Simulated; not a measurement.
**CsNi3: a trial structure relaxed**

Where does CsNi3 go from the start given, A15 type (Pm-3n, No. 223)?

Computed with an electronic-structure code (DFT PBE, scalar-relativistic, plane waves, PAW, unless a step's input says otherwise).

## (1) Starting point

It takes space group Pm-3n (No. 223, cubic). The conventional cell has a = 5.368 Å, b = 5.368 Å, c = 5.368 Å, α = 90.00°, β = 90.00°, γ = 90.00°. Cs (site symmetry m-3) is surrounded by 12 Ni at 3.00 Å. Around Ni (site symmetry -4m2) lie 2 Ni at 2.68 Å and 4 Cs at 3.00 Å.

Coordinates:

```cif
data_structure
_symmetry_space_group_name_H-M 'Pm-3n'
_symmetry_Int_Tables_number 223
_cell_length_a 5.3683
_cell_length_b 5.3683
_cell_length_c 5.3683
_cell_angle_alpha 90.000
_cell_angle_beta 90.000
_cell_angle_gamma 90.000
_cell_volume 154.71
loop_
_atom_site_label
_atom_site_type_symbol
_atom_site_symmetry_multiplicity
_atom_site_Wyckoff_symbol
_atom_site_fract_x
_atom_site_fract_y
_atom_site_fract_z
_atom_site_occupancy
Cs1 Cs 2 a 0.00000 0.00000 0.00000 1
Ni1 Ni 6 c 0.00000 0.50000 0.25000 1
```

This is candidate A: A15 type (Pm-3n, No. 223).

## (2) Quick check of gap, pressure and forces (candidate A)

Input file input.yaml:

```yaml
crystal:
  lattice:
    - [5.3683061815, 0.0, 0.0]
    - [0.0, 5.3683061815, 0.0]
    - [0.0, 0.0, 5.3683061815]
  atoms:
    - { symbol: Cs, position: [0.0, 0.0, 0.0] }
    - { symbol: Cs, position: [0.5, 0.5, 0.5] }
    - { symbol: Ni, position: [0.0, 0.5, 0.25], spin: 2.0 }
    - { symbol: Ni, position: [0.0, 0.5, 0.75], spin: 2.0 }
    - { symbol: Ni, position: [0.25, 0.0, 0.5], spin: 2.0 }
    - { symbol: Ni, position: [0.75, 0.0, 0.5], spin: 2.0 }
    - { symbol: Ni, position: [0.5, 0.75, 0.0], spin: 2.0 }
    - { symbol: Ni, position: [0.5, 0.25, 0.0], spin: 2.0 }
basis:
  ecutwfc: 420
kpoints:
  mp_grid: { grid: [4, 4, 4] }
hamiltonian:
  xc: pbe
scf:
  occupations: { method: gaussian, width: 0.1 }
  lower_state_search: "off"
output:
  forces: true
  stress: true
  eigenvalues: true
  populations: true
magnetization:
  spin_polarized: true
```

Started as:

```sh
dft run input.yaml --threads 1 --pin off --max-ram 2560MiB --backend cpu --events-out ev --progress --plain --runs-dir out
```

What it wrote, shortened:

```text
Warning: RAYON_NUM_THREADS=1 ignored (pool sized by the plan → 1); use --threads N
[...]
Pseudopotentials: kind: paw
Pseudopotential: Cs, paw, valence charge 9, recommended cutoff 420 eV (normal), Cs.paw
Pseudopotential: Ni, paw, valence charge 18, recommended cutoff 420 eV (normal), Ni.paw
Functional definition: PBE
[...]
Crystal: 8 atoms, lattice volume = 154.708 Å³
Basis set: ecut = 420 eV, 2969 PW (Γ), exchange–correlation on 72×72×72 points (8 copies of the dense FFT grid, shifted against one another)
Bands: 83, of which v1, the nominal top of the filled ones, is band 63 counted from 1 (62 counted from 0)
Symmetry: 48 space group operations
Space group: Pm-3n (ITA 223), of the structure as read, at distance tolerance 5.4e-5 Å
Magnetic group: BNS 223.104 (UNI 1606), of the structure as read, at distance tolerance 5.4e-5 Å
k-points: 10 of 64
[...]
Starting moments: Σ|m| = 12 μB on 6 of 8 sites
[...]
SCF iter   1: F=—  HF=-46365.804285 eV  |F-HF|=—  |Δ(HF+E_count)|=         —  Δρ=1.23e-1 (↑7.76e-2 ↓1.23e-1)  dr2=2.99e0  dr2_m=1.41e1  M=4.645 μB ∫|m|=5.442 μB  β_m=0.30  ethr=2.48e-3  ⟨swp⟩=1.9  Hψ=8380  notcnv=0
[...]
spin=Collinear: Kerker preconditioning applied to the charge; magnetization (m = ρ↑ − ρ↓) channel mixes plain (no charge-response kernel on spin).
[...]
an eigenvalue changed by more than its tolerance at an iteration that met the thresholds in force, so the SCF went on 1 time: the last check found none over its tolerance
Magnetization: 1.5775 μB (63.7887 up, 62.2113 down)
Absolute magnetization: 1.9256 μB (∫|ρ↑−ρ↓|, with the PAW one-centre terms)
Spin contamination: 0.0238 ħ² per cell (⟨S²⟩ above its minimum at these occupations)
[...]
Free energy (F): -46368.252215 eV
[...]
E sigma→0 (E₀):  -46368.204799 eV
Entropy (-TS):   -0.094831 eV (-11.854 meV/atom)
Fermi energy:    11.165866 eV
[...]
--- Forces (eV/Å), atoms counted from 1 ---
  atom   1  Cs     0.00000000     0.00000000     0.00000000
  atom   2  Cs     0.00000000    -0.00000000     0.00000000
  atom   3  Ni    -0.00000000    -0.00000000     0.00000000
  atom   4  Ni    -0.00000000     0.00000000     0.00000000
  atom   5  Ni    -0.00000000    -0.00000000     0.00000000
  atom   6  Ni    -0.00000000     0.00000000     0.00000000
  atom   7  Ni     0.00000000     0.00000000     0.00000000
  atom   8  Ni    -0.00000000    -0.00000000     0.00000000
[...]
--- Stress (GPa, compression-positive) ---
       -5.639469       0.000000       0.000000
       -0.000000      -5.639469       0.000000
        0.000000      -0.000000      -5.639469
  P = ⅓ Tr σ = -5.6395 GPa (-56.395 kbar)
--- Band table (eV; the first three rows and the last of 20) ---
[...]
--- Löwdin populations: 8 sites ---
  site symbol       q [e]    m [muB]
     0     Cs      8.3358     0.0097
     1     Cs      8.3358     0.0097
     2     Ni     17.8852     0.2822
     3     Ni     17.8852     0.2822
     4     Ni     17.8852     0.2822
     5     Ni     17.8852     0.2822
     6     Ni     17.8852     0.2822
     7     Ni     17.8852     0.2822
  spilling = 0.016011 (of n_electrons = 126.000000)
```

It took 15 s on 1 thread of Intel Xeon 6975P-C (Granite Rapids), shared host; peak memory 0.62 GiB.

Site by site:

```
atom  moment in the atom's sphere (μB)  Löwdin electrons
 Cs1                             -0.01              8.34
 Cs2                             -0.01              8.34
 Ni3                              0.29             17.89
 Ni4                              0.29             17.89
 Ni5                              0.29             17.89
 Ni6                              0.29             17.89
 Ni7                              0.29             17.89
 Ni8                              0.29             17.89
```

The Löwdin counts miss 2.02 of the 126 electrons, which the atomic orbitals do not span, so they are no charges.

The probe gives pressure -5.6 GPa, largest force 0.00 eV/Å, gap on this mesh none (metal). With stress or forces this large, a rough relaxation on a coarse mesh goes ahead of the careful one.

(Continued in part 2 of 2.)
